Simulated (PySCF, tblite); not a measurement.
**C₄H₉BGeO₂: geometry, infrared bands and NMR shifts**

Aim: predict the infrared bands and NMR shifts of C₄H₉BGeO₂ (`O[B](O)[GeH]1[CH2]C=C[CH2]1`).

Programs: tblite 0.8.0 and PySCF 2.14.0, with density-fitted response routines of our own. Each step states its level of theory. These are calculated values for one molecule in the gas phase, unless marked as measured. Atoms are numbered from 0 throughout.

### 1 The starting structure

17 atoms, charge 0, multiplicity 1; geometry from: force field or distance geometry start.

Bonds of the start (Å): O0–B1 1.47, B1–O2 1.48, B1–Ge3 2.00, Ge3–C4 1.97, C4–C5 1.47, C5–C6 1.29, C6–C7 1.47, C7–Ge3 1.94, O0–H8 1.00, O2–H9 0.98, Ge3–H10 1.53, C4–H11 1.10, C4–H12 1.10, C5–H13 1.12, C6–H14 1.14, C7–H15 1.10, C7–H16 1.11.

### 2 Optimising the geometry with GFN2-xTB

Job settings and geometry (Å):

```
{"job": {"kind": "relax", "xc": "GFN2-xTB", "basis": "xTB"}, "charge": 0, "multiplicity": 1}
O      2.547100     1.157900    -1.193000
B      2.171600    -0.016600    -0.399100
O      2.758900    -1.278800    -0.912000
Ge     0.498300    -0.123300     0.682900
C     -0.862800    -1.292000    -0.129700
C     -2.063400    -0.516900     0.228800
C     -1.959800     0.737600     0.495800
C     -0.654300     1.421300     0.448800
H      1.780400     1.263600    -1.821200
H      3.559500    -1.455300    -0.373600
H      0.720900    -0.524100     2.147700
H     -0.845500    -2.302500     0.314700
H     -0.728100    -1.349100    -1.216600
H     -3.050200    -1.049200     0.268500
H     -2.877900     1.348800     0.786500
H     -0.518100     2.179900     1.237000
H     -0.483500     1.810800    -0.575300
```

On the command line:

```console
OMP_NUM_THREADS=1 python probes_run.py task.json out
```

The driver reads the jobs from task.json and runs them one after another.

What it wrote:

```text
step      E/eV     max force
  0    -664.32767    3.975
  1    -664.83474    2.768
  2    -665.05086    0.804
  3    -665.10370    0.585
  4    -665.15924    0.577
  5    -665.21108    0.753
  6    -665.26645    0.889
  7    -665.32723    0.737
  8    -665.39313    0.690
  9    -665.46652    0.619
 10    -665.52592    0.871
 11    -665.57431    0.729
 12    -665.62701    0.678
 13    -665.56995    2.547
 14    -665.71764    0.741
 15    -665.77333    0.831
 16    -665.80700    2.877
 17    -665.94348    0.931
 18    -665.99454    0.710
 19    -666.03261    1.929
 20    -666.08471    0.705
 21    -666.11653    0.361
 22    -666.15593    0.278
 23    -666.16475    0.350
 24    -666.17454    0.368
 25    -666.18352    0.288
 26    -666.19071    0.225
 27    -666.19642    0.182
 28    -666.20097    0.152
 29    -666.20407    0.143
 30    -666.20637    0.112
 31    -666.20828    0.086
 32    -666.20980    0.094
 33    -666.21085    0.062
 34    -666.21158    0.077
 35    -666.21218    0.056
 36    -666.21287    0.063
 37    -666.21364    0.062
 38    -666.21439    0.069
 39    -666.21502    0.063
 40    -666.21555    0.058
 41    -666.21613    0.054
 42    -666.21682    0.061
 43    -666.21758    0.060
 44    -666.21834    0.063
 45    -666.21906    0.056
 46    -666.21980    0.059
 47    -666.22064    0.080
 48    -666.22154    0.089
 49    -666.22238    0.076
 50    -666.22312    0.060
 51    -666.22385    0.061
 52    -666.22464    0.062
 53    -666.22542    0.069
 54    -666.22606    0.060
 55    -666.22652    0.054
 56    -666.22684    0.045
 57    -666.22710    0.053
 58    -666.22730    0.041
 59    -666.22743    0.029
 60    -666.22752    0.030
 61    -666.22762    0.032
 62    -666.22776    0.030
 63    -666.22793    0.032
 64    -666.22813    0.042
 65    -666.22833    0.039
 66    -666.22854    0.041
 67    -666.22875    0.040
 68    -666.22897    0.034
 69    -666.22919    0.046
 70    -666.22945    0.054
 71    -666.22986    0.058
 72    -666.23041    0.058
 73    -666.23094    0.047
 74    -666.23134    0.053
 75    -666.23170    0.052
 76    -666.23225    0.049
 77    -666.23321    0.072
 78    -666.23447    0.092
 79    -666.23539    0.143
 80    -666.23626    0.086
 81    -666.23708    0.074
 82    -666.23772    0.064
 83    -666.23835    0.062
 84    -666.23928    0.071
 85    -666.23990    0.050
 86    -666.24065    0.073
 87    -666.24148    0.069
 88    -666.24219    0.099
 89    -666.24266    0.111
 90    -666.24333    0.083
 91    -666.24397    0.076
 92    -666.24459    0.065
 93    -666.24533    0.065
 94    -666.24591    0.050
 95    -666.24616    0.041
 96    -666.24620    0.046
 97    -666.24644    0.031
 98    -666.24661    0.030
 99    -666.24687    0.029
100    -666.24704    0.034
101    -666.24720    0.029
102    -666.24739    0.026
103    -666.24756    0.026
104    -666.24771    0.027
105    -666.24783    0.029
106    -666.24795    0.025
107    -666.24807    0.022
108    -666.24823    0.029
109    -666.24838    0.034
110    -666.24871    0.042
111    -666.24900    0.058
112    -666.24933    0.033
113    -666.24955    0.035
114    -666.24973    0.033
115    -666.24990    0.035
116    -666.25007    0.024
117    -666.25022    0.025
118    -666.25030    0.021
119    -666.25045    0.024
120    -666.25054    0.031
121    -666.25061    0.019
122    -666.25069    0.031
123    -666.25079    0.035
124    -666.25091    0.028
125    -666.25102    0.028
126    -666.25112    0.027
127    -666.25123    0.026
128    -666.25139    0.031
129    -666.25154    0.032
130    -666.25173    0.035
131    -666.25190    0.034
132    -666.25206    0.026
133    -666.25219    0.029
134    -666.25233    0.025
135    -666.25245    0.023
136    -666.25254    0.020
137    -666.25262    0.020
138    -666.25269    0.020
139    -666.25280    0.023
140    -666.25293    0.034
141    -666.25308    0.031
142    -666.25324    0.024
143    -666.25338    0.024
144    -666.25351    0.022
145    -666.25359    0.020
146    -666.25365    0.018
147    -666.25370    0.017
148    -666.25377    0.017
149    -666.25383    0.017
150    -666.25389    0.017
151    -666.25394    0.017
152    -666.25399    0.017
153    -666.25407    0.017
154    -666.25420    0.025
155    -666.25433    0.028
156    -666.25446    0.027
157    -666.25458    0.028
158    -666.25471    0.026
159    -666.25488    0.032
160    -666.25507    0.041
161    -666.25529    0.042
162    -666.25551    0.032
163    -666.25570    0.026
164    -666.25580    0.032
165    -666.25593    0.035
166    -666.25610    0.032
167    -666.25670    0.052
168    -666.25719    0.069
169    -666.25790    0.084
170    -666.25835    0.062
171    -666.25867    0.093
172    -666.25887    0.040
173    -666.25903    0.026
174    -666.25914    0.041
175    -666.25923    0.055
176    -666.25932    0.036
177    -666.25940    0.035
178    -666.25948    0.025
179    -666.25955    0.018
180    -666.25960    0.017
181    -666.25964    0.015
182    -666.25966    0.018
183    -666.25966    0.022
184    -666.25969    0.009
```

Hardware: 1 thread of Arm Neoverse N1, shared host.

Relaxation path: (not every step is listed)

```tsv
step	energy from step 0 (eV)	largest force (eV/Å)
0	0.0000	3.9751
1	-0.5071	2.7677
2	-0.7232	0.8039
3	-0.7760	0.5845
4	-0.8316	0.5769
5	-0.8834	0.7526
6	-0.9388	0.8894
7	-0.9996	0.7373
8	-1.0655	0.6898
25	-1.8559	0.2881
42	-1.8891	0.0608
59	-1.8998	0.0292
76	-1.9046	0.0485
93	-1.9177	0.0647
110	-1.9210	0.0422
127	-1.9236	0.0260
144	-1.9258	0.0218
161	-1.9276	0.0420
178	-1.9318	0.0247
179	-1.9319	0.0185
180	-1.9319	0.0166
181	-1.9320	0.0153
182	-1.9320	0.0184
183	-1.9320	0.0217
184	-1.9320	0.0088
```

Close pairs (by a distance rule), those that changed most:

```tsv
bond	before (Å)	after (Å)	change (Å)
B1–O2	1.484	1.340	-0.144
O0–B1	1.467	1.350	-0.117
Ge3–C7	1.941	2.005	+0.064
C6–H14	1.141	1.082	-0.059
B1–Ge3	1.996	2.049	+0.054
O0–H8	0.997	0.956	-0.041
C5–H13	1.122	1.082	-0.040
Ge3–C4	1.969	2.005	+0.036
```

The final coordinates are the input of the step that follows.

### 3 Vibrational analysis with GFN2-xTB

Job settings and geometry (Å):

```
{"job": {"kind": "ir", "xc": "GFN2-xTB", "basis": "xTB"}, "charge": 0, "multiplicity": 1}
O      2.182153     0.258053    -1.875865
B      2.195833    -0.170059    -0.595766
O      3.357692    -0.553171    -0.049570
Ge     0.557808    -0.290692     0.629304
C     -1.022895    -1.322448    -0.046785
C     -2.158742    -0.347898    -0.004040
C     -1.955079     0.896751     0.387972
C     -0.586214     1.347835     0.793920
H      1.335226     0.519900    -2.234535
H      4.128924    -0.497090    -0.620158
H      0.862593    -0.781732     2.026447
H     -1.254692    -2.193901     0.566848
H     -0.887255    -1.690247    -1.067520
H     -3.137469    -0.698918    -0.303305
H     -2.758010     1.620477     0.428752
H     -0.608285     1.749284     1.807972
H     -0.258588     2.165887     0.146418
```

What it wrote:

```text
mode    cm-1     km/mol
  1      26.6      0.47
  2      32.8      0.94
  3      76.5      0.05
  4     102.8      0.20
  5     231.9      1.03
  6     273.9      1.02
  7     341.5      0.03
  8     353.2     33.89
  9     420.3      1.98
 10     502.2     42.16
 11     517.8      7.90
 12     542.6     86.69
 13     581.5     35.16
 14     610.6     39.83
 15     619.3     11.48
 16     654.8    257.92
 17     692.5    156.88
 18     753.8     15.84
 19     781.6     27.43
 20     801.8     78.96
 21     902.2      0.00
 22     938.1    162.94
 23     958.7    136.86
 24     971.1      1.13
 25    1012.3      9.52
 26    1088.5      1.23
 27    1103.8      7.57
 28    1127.8     13.90
 29    1174.1    371.41
 30    1200.6      0.33
 31    1225.9      3.06
 32    1298.5    307.57
 33    1318.2      8.18
 34    1450.0      5.76
 35    1456.0      2.49
 36    1721.1     25.26
 37    1937.7    532.89
 38    2921.0     58.75
 39    2922.4     50.41
 40    2963.3     14.70
 41    2965.5     55.51
 42    3040.7     31.93
 43    3057.2    130.18
 44    3547.2      7.08
 45    3632.3     13.55
```

The strongest bands and the atoms that carry them (share of the mass-weighted mode):

```tsv
cm⁻¹	km/mol	atoms
655	257.9	H9 77 %, O2 11 %
692	156.9	H10 34 %, H14 19 %, H13 19 %
938	162.9	H8 70 %, H9 15 %, O0 12 %
959	136.9	H9 45 %, O2 29 %, O0 13 %
1174	371.4	B1 56 %, O0 20 %, H9 16 %
1298	307.6	B1 69 %, O2 19 %
1938	532.9	H10 99 %
3057	130.2	H14 53 %, H13 39 %
```

### 4 Shielding tensors: PBE0/pcSseg-1

Settings changed since step 3:

```diff
@@ -1,2 +1,2 @@
-{"job": {"kind": "ir", "xc": "GFN2-xTB", "basis": "xTB"}, "charge": 0, "multiplicity": 1}
+{"job": {"kind": "nmr", "xc": "PBE0", "basis": "pcSseg-1"}, "charge": 0, "multiplicity": 1}
 O      2.182153     0.258053    -1.875865
```

Level: GIAO PBE0/pcSseg-1 NMR shielding, non-relativistic, gas phase.

What it wrote:

```text
coarse grid: 65928 points
cycle   1  E = -2409.1359648890  dE =  4.515e-01  |g| = 1.229e+00  |ddm| = 3.843e+00
cycle   2  E = -2408.9717283767  dE =  1.642e-01  |g| = 1.524e+00  |ddm| = 1.623e+00
cycle   3  E = -2409.3282534682  dE = -3.565e-01  |g| = 1.472e-01  |ddm| = 1.050e+00
cycle   4  E = -2409.3321253013  dE = -3.872e-03  |g| = 4.877e-02  |ddm| = 1.171e-01
cycle   5  E = -2409.3324298671  dE = -3.046e-04  |g| = 1.033e-02  |ddm| = 3.138e-02
cycle   6  E = -2409.3324476656  dE = -1.780e-05  |g| = 3.018e-03  |ddm| = 1.100e-02
cycle   7  E = -2409.3324493675  dE = -1.702e-06  |g| = 1.008e-03  |ddm| = 2.987e-03
final grid: 139848 points
cycle   8  E = -2409.3324562093  dE =  2.119e-07  |g| = 1.609e-03  |ddm| = 2.446e-03
cycle   9  E = -2409.3324554736  dE =  7.357e-07  |g| = 2.632e-03  |ddm| = 2.575e-03
cycle  10  E = -2409.3324566604  dE = -1.187e-06  |g| = 1.227e-04  |ddm| = 1.531e-03
cycle  11  E = -2409.3324566631  dE = -2.717e-09  |g| = 1.632e-05  |ddm| = 1.034e-04
cycle  12  E = -2409.3324566632  dE = -4.229e-11  |g| = 3.181e-06  |ddm| = 1.683e-05
converged SCF energy = -2409.3324566632

GIAO shielding tensors (ppm)
atom      isotropic    diamagn.    paramagn.     s11        s22        s33       span
  0 O      181.500     387.897    -206.397     30.783    255.858    257.858    227.075
  1 B       69.812     194.947    -125.135     51.956     64.784     92.696     40.740
  2 O      192.178     382.032    -189.854     79.115    235.933    261.486    182.371
  3 Ge    1507.497    2757.361   -1249.864   1422.462   1547.993   1552.035    129.572
  4 C      165.232     251.654     -86.422    145.960    157.902    191.833     45.873
  5 C       47.941     255.495    -207.554    -57.927     65.050    136.700    194.627
  6 C       47.969     255.469    -207.501    -57.862     65.041    136.727    194.589
  7 C      165.250     251.655     -86.405    146.103    157.815    191.832     45.730
  8 H       26.869      34.111      -7.241     20.717     25.962     33.930     13.213
  9 H       26.914      27.526      -0.612     21.372     21.641     37.730     16.358
 10 H       27.671      30.626      -2.956     21.211     21.915     39.886     18.674
 11 H       29.722      30.719      -0.997     24.294     27.311     37.562     13.267
 12 H       29.943      31.919      -1.976     24.610     28.242     36.977     12.367
 13 H       25.616      30.190      -4.574     23.005     26.556     27.288      4.284
 14 H       25.621      30.198      -4.577     23.008     26.565     27.292      4.284
 15 H       29.721      30.718      -0.997     24.304     27.301     37.558     13.254
 16 H       29.954      31.944      -1.990     24.629     28.252     36.981     12.352
```

Run time: 88 s. Hardware: 1 thread of Arm Neoverse N1, shared host; peak memory 0.94 GiB.

Shifts follow as δ = σ(reference) − σ, with reference shieldings (ppm) from runs at the same level and on the same kind of geometry: 1H TMS 31.72, 13C TMS 186.9, 17O H2O 336.1, 11B BF3·OEt2 100.1, 73Ge GeMe4 1331. The references are single molecules in the gas phase, so shifts against H2O, NH3, PH3, H3PO4 or CFCl3 are not on the usual liquid scales and can be off by tens of ppm. Atoms listed in one row are averaged.

```tsv
atoms	environment	σ (ppm)	δ (ppm)
C5, C6	alkene CH	48.0	139.0
C4, C7	allylic sp3 CH2 bonded to Ge	165.2	21.7
H13, H14	hydrogen on an alkene CH	25.62	6.10
H8, H9	hydrogen on an oxygen bonded to B	26.89	4.83
H10	hydrogen on a germanium bonded to 2 C, B, in a 5-membered ring	27.67	4.05
H11, H15	hydrogen on an allylic sp3 CH2 bonded to Ge	29.72	2.00
H12, H16	hydrogen on an allylic sp3 CH2 bonded to Ge	29.95	1.77
O0, O2	oxygen bonded to B, H	186.8	149.2
B1	boron bonded to Ge, 2 O	69.8	30.3
Ge3	germanium bonded to 2 C, B, H, in a 5-membered ring	1507	-177
```

The run also stored atomic charges by several schemes (e):

```tsv
atoms	Mulliken	IAO	Hirshfeld	ESP fit
O0, O2	-0.40	-0.53	-0.25	-0.70
B1	0.45	0.29	0.17	0.61
Ge3	0.26	0.56	0.28	-0.01
C4, C7	-0.44	-0.50	-0.16	-0.02
C5, C6	-0.14	-0.16	-0.06	-0.21
```

Mayer bond orders: O0–B1 1.21, B1–O2 1.27, B1–Ge3 0.92, Ge3–C4 0.93, C4–C5 1.01, C5–C6 1.91, C6–C7 1.01, C7–Ge3 0.93.

Ring of atoms Ge3, C4, C5, C6, C7: NICS(0) -3.2, NICS(1) -3.3, NICS(1)zz -2.5 ppm (means of both faces).

Orbitals, density, ELF and potential are computed afterwards from the orbital file.

Frontier orbitals at PBE0/pcSseg-1, with the share of their density that lies nearest to each atom:

```tsv
orbital	energy (eV)	lies on
HOMO	-6.94	C5, C6 about 33 % each
LUMO	-0.08	B1 38 %; Ge3 16 %; O2 9 %
```

ELF in a plane through or near 4 of the atoms.

Values, 10 rows by 14 columns:
```
0.00 0.00 0.00 0.00 0.00 0.00 0.00 0.00 0.00 0.00 0.00 0.00 0.00 0.00
0.00 0.00 0.00 0.00 0.00 0.00 0.00 0.01 0.03 0.00 0.00 0.00 0.00 0.00
0.00 0.00 0.00 0.00 0.00 0.00 0.01 0.20 0.91 0.07 0.00 0.00 0.00 0.00
0.00 0.00 0.00 0.07 0.03 0.05 0.16 0.60 0.95 0.06 0.05 0.00 0.00 0.00
0.00 0.00 0.21 0.66 0.62 0.57 0.16 0.67 0.42 0.56 0.22 0.00 0.00 0.00
0.00 0.00 0.63 0.77 0.75 0.74 0.66 0.18 0.09 0.74 0.38 0.00 0.00 0.00
0.00 0.00 0.02 0.43 0.37 0.25 0.38 0.83 0.54 0.28 0.14 0.00 0.00 0.00
0.00 0.00 0.00 0.00 0.00 0.01 0.05 0.58 0.99 0.10 0.01 0.00 0.00 0.00
0.00 0.00 0.00 0.00 0.00 0.00 0.00 0.06 0.49 0.02 0.00 0.00 0.00 0.00
0.00 0.00 0.00 0.00 0.00 0.00 0.00 0.00 0.00 0.00 0.00 0.00 0.00 0.00
```
The map spans 13.6 Å across and 9.4 Å up, centred on the molecule. Atoms in the plane (x, y in Å): O2 (-3.3, 0.0), Ge3 (-0.4, 0.0), H11 (1.1, -2.1), H15 (1.1, 2.1).

On the surface of density 0.002 e/bohr³ the electrostatic potential runs from -1.20 V near O2 to 2.41 V near H8.

### 5 Summary of results

```
                                                               quantity                             value
                              strongest single infrared mode (GFN2-xTB)             1938 cm⁻¹, 533 km/mol
                                           zero-point energy (GFN2-xTB)                     78.4 kcal/mol
13C shifts against TMS (PBE0/pcSseg-1, means over atoms taken as alike)                   139.0, 21.7 ppm
 1H shifts against TMS (PBE0/pcSseg-1, means over atoms taken as alike)  6.10, 4.83, 4.05, 2.00, 1.77 ppm
17O shifts against H2O (PBE0/pcSseg-1, means over atoms taken as alike)                         149.2 ppm
                            11B shifts against BF3·OEt2 (PBE0/pcSseg-1)                          30.3 ppm
                              73Ge shifts against GeMe4 (PBE0/pcSseg-1)                          -177 ppm
                                  surface potential, least and greatest                -1.20 V and 2.41 V
```

In words: Over 184 steps the energy fell by 1.932 eV; of the close pairs, B1–O2 changed most, 1.484 to 1.340 Å. All 45 modes are real, so the xTB geometry is a minimum. The strongest single mode, at 1938 cm⁻¹, moves mainly H10. GFN2-xTB is a fitted tight-binding method: band positions and strengths are rough. Its intensities can rank the bands wrongly. C5, C6 (mean) (alkene CH) lies farthest downfield among carbon, at 139.0 ppm; as expected for a trigonal carbon in a double bond. H13, H14 (mean) (hydrogen on an alkene CH) lies farthest downfield among hydrogen, at 6.10 ppm; a vinylic proton, deshielded by the sp2 carbon and the C=C anisotropy. Spin-orbit coupling is left out, which matters for shieldings and couplings at and beside the heavy atoms.
